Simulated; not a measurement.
# CaGeN: from a guess to a relaxed structure, part 2 of 2

The task: take a trial cell of CaGeN to zero force and stress.

DFT PBE, scalar-relativistic, plane waves, PAW. Earlier steps stand in the parts before.

### 4 Full relaxation

The end of the coarse run is made exact in the group found at a tolerance of 0.06 Å and reduced to its primitive cell.

input.yaml

```yaml
crystal:
  lattice:
    - [3.8061244482, 0.0, 0.0]
    - [-1.9030622241, 3.2962004621, 0.0]
    - [0.0, 0.0, 8.2762334726]
  atoms:
    - { symbol: Ca, position: [0.0, 0.0, 0.0] }
    - { symbol: Ca, position: [0.0, 0.0, 0.5] }
    - { symbol: Ge, position: [0.3333333333, 0.6666666667, 0.75] }
    - { symbol: Ge, position: [0.6666666667, 0.3333333333, 0.25] }
    - { symbol: "N", position: [0.3333333333, 0.6666666667, 0.25] }
    - { symbol: "N", position: [0.6666666667, 0.3333333333, 0.75] }
basis:
  ecutwfc: 420
kpoints:
  mp_grid: { grid: [12, 12, 6] }
hamiltonian:
  xc: pbe
scf:
  occupations: { method: gaussian, width: 0.1 }
output:
  forces: true
  stress: true
  eigenvalues: true
  write_density: true
  write_potential: true
  elf: true
  volumetric_format: npy
relax:
  adjacent_minimum: "off"
  f_tol: 0.01
  max_steps: 80
  cell: { stress_tol: 0.05 }
```

On the command line:

```bash
$ dft run input.yaml --threads 1 --pin off --max-ram 2560MiB --backend cpu --events-out ev --progress --plain --runs-dir out
```

What it wrote, shortened:

```text
Warning: RAYON_NUM_THREADS=1 ignored (pool sized by the plan → 1); use --threads N
[...]
Pseudopotentials: kind: paw
Pseudopotential: Ca, paw, valence charge 10, recommended cutoff 420 eV (normal), Ca.paw
Pseudopotential: Ge, paw, valence charge 14, recommended cutoff 420 eV (normal), Ge.paw
Pseudopotential: N, paw, valence charge 5, recommended cutoff 420 eV (normal), N.paw
Functional definition: PBE
[...]
Crystal: 6 atoms, lattice volume = 103.832 Å³
Basis set: ecut = 420 eV, 2019 PW (Γ), exchange–correlation on 54×54×120 points (8 copies of the dense FFT grid, shifted against one another)
Bands: 35, of which v1, the nominal top of the filled ones, is band 29 counted from 1 (28 counted from 0)
Symmetry: 24 space group operations
Space group: P63/mmc (ITA 194), of the structure as read, at distance tolerance 4.7e-5 Å
k-points: 76 of 864
[...]
  P = ⅓ Tr σ = 0.0050 GPa (0.050 kbar)
--- Band table (eV; the first three rows and the last of 76) ---
[...]
--- Relaxed structure (4 steps of the walk, 4 accepted, 1 SCFs on fresh bases) ---
  F+E_penalty+E_count = -12991.41580923 eV   max|allowed force component| = 5.921e-16 eV/Å   (the final SCF, on the basis selected at the relaxed cell)
  cell:  # Å, volume = 103.5741 Å³
    - [3.77149390969033, -1.6635751161563373e-33, -4.806433709575711e-19]
    - [-1.885746954845165, 3.2662095360101193, 2.40321685478785e-19]
    - [-1.0451357566585476e-18, -9.043409016119913e-34, 8.408018379209581]
  atoms:
    - { symbol: Ca, position: [2.300912945221837e-34, 3.5300725429531066e-34, -1.4261328181713586e-35] }
    - { symbol: Ca, position: [4.81482486096809e-34, 3.7248351660125885e-34, 0.5] }
    - { symbol: Ge, position: [0.33333333333333326, 0.6666666666666665, 0.75] }
    - { symbol: Ge, position: [0.6666666666666665, 0.33333333333333326, 0.25] }
    - { symbol: N, position: [0.33333333333333326, 0.6666666666666665, 0.25] }
    - { symbol: N, position: [0.6666666666666665, 0.33333333333333326, 0.75] }
```

Wall time 83 s (1 thread of AMD EPYC 7R43 (Zen 3), shared host); peak memory 0.56 GiB.

The steps of the relaxation:

```
step  E - E(step 1) (eV/cell)  largest force component (eV/Å)  pressure (GPa)  volume (Å³)
   1                   0.0000                          0.0000           -0.47       103.83
   2                  -0.0105                          0.0000           -0.77       104.70
   3                  -0.0144                          0.0000           -0.09       103.70
   4                  -0.0146                          0.0000            0.00       103.57
   5                  -0.0147                          0.0000            0.00       103.57
```

Step 1 is the start. Step 5 repeats the geometry before it on a plane-wave basis chosen anew for that cell, so its energy need not be comparable with the rows above.

|  | before | after | change |
| --- | --- | --- | --- |
| a (Å) | 3.806 | 3.771 | -0.9 % |
| b (Å) | 3.806 | 3.771 | -0.9 % |
| c (Å) | 8.276 | 8.408 | +1.6 % |
| volume (Å³/atom) | 17.31 | 17.26 | -0.2 % |
| shortest distance (Å) | 2.197 | 2.177 | -0.9 % |
| space group (0.01 Å) | P6_3/mmc | P6_3/mmc | same |

Forces and stress were held to the start's 24 operations: a distortion of lower symmetry was not tested.

Density in a lattice plane of the grid's cell (edges 3.77 and 8.41 Å, at 0.333 of the third edge), which holds Ge and N.

Ten even steps from ' ' (0.06 e/Å³) to '@' (37.94 e/Å³):
```
                    
                    
                    
                    
                    
                    
                    
                    
                    
                    
                    
                    
                    
            ....    
            **@@..  
            ..::    
                    
                    
                    
                    
```
Columns run along the first of these edges and rows up along the second, over one cell in 10 and 20 even steps from the bottom left corner. Atoms in the plane (fractional): Ge at (0.67, 0.25), N at (0.67, 0.75).

ELF in the same plane.

Ten even steps from '0' (0.04) to '9' (0.83):
```
0010001100
0111124431
2343369973
3343599896
3333594297
3443599896
2343369973
0111124431
0010001100
0120002210
0000048861
0000389995
2112466665
3443331034
3453320013
3343331034
2112466665
0000389995
0000048861
0220002210
```
Columns run along the first of these edges and rows up along the second, over one cell in 10 and 20 even steps from the bottom left corner. Atoms in the plane (fractional): Ge at (0.67, 0.25), N at (0.67, 0.75).

Both are smooth fields of the valence electrons: close to the nuclei they are not physical.

The highest ELF values outside the cores: 0.87 beside Ge, off the lines to its neighbours, 1.3 Å from Ge; 0.84 in the shell around N, 0.6 Å from N; 0.83 beside N, off the lines to its neighbours, 0.7 Å from N.

### 5 Results

What follows sums up all 2 parts. Changes of volume or cell count from the first structure of part 1.

```
                                                              quantity                                                                       value
                                symmetry at the end (tolerance 0.05 Å)                                              space group P6_3/mmc (No. 194)
                                                     conventional cell  a = 3.771 Å, b = 3.771 Å, c = 8.408 Å, α = 90.00°, β = 90.00°, γ = 120.00°
                                                                volume                                                               17.26 Å³/atom
energy over the elements (uncorrected; H, N, O, F and Cl as molecules)                                                               +0.05 eV/atom
                                                       gap on the mesh                                                                none (metal)
```

**Reading.** The space group P6_3/mmc (No. 194) is kept, and the volume per atom shrinks by 5.7 % from the first guess. The formation energy of this structure is too near zero to say whether it is bound against the elements. No finished test with a distortion of lower symmetry is shown, so the end may be a saddle point.
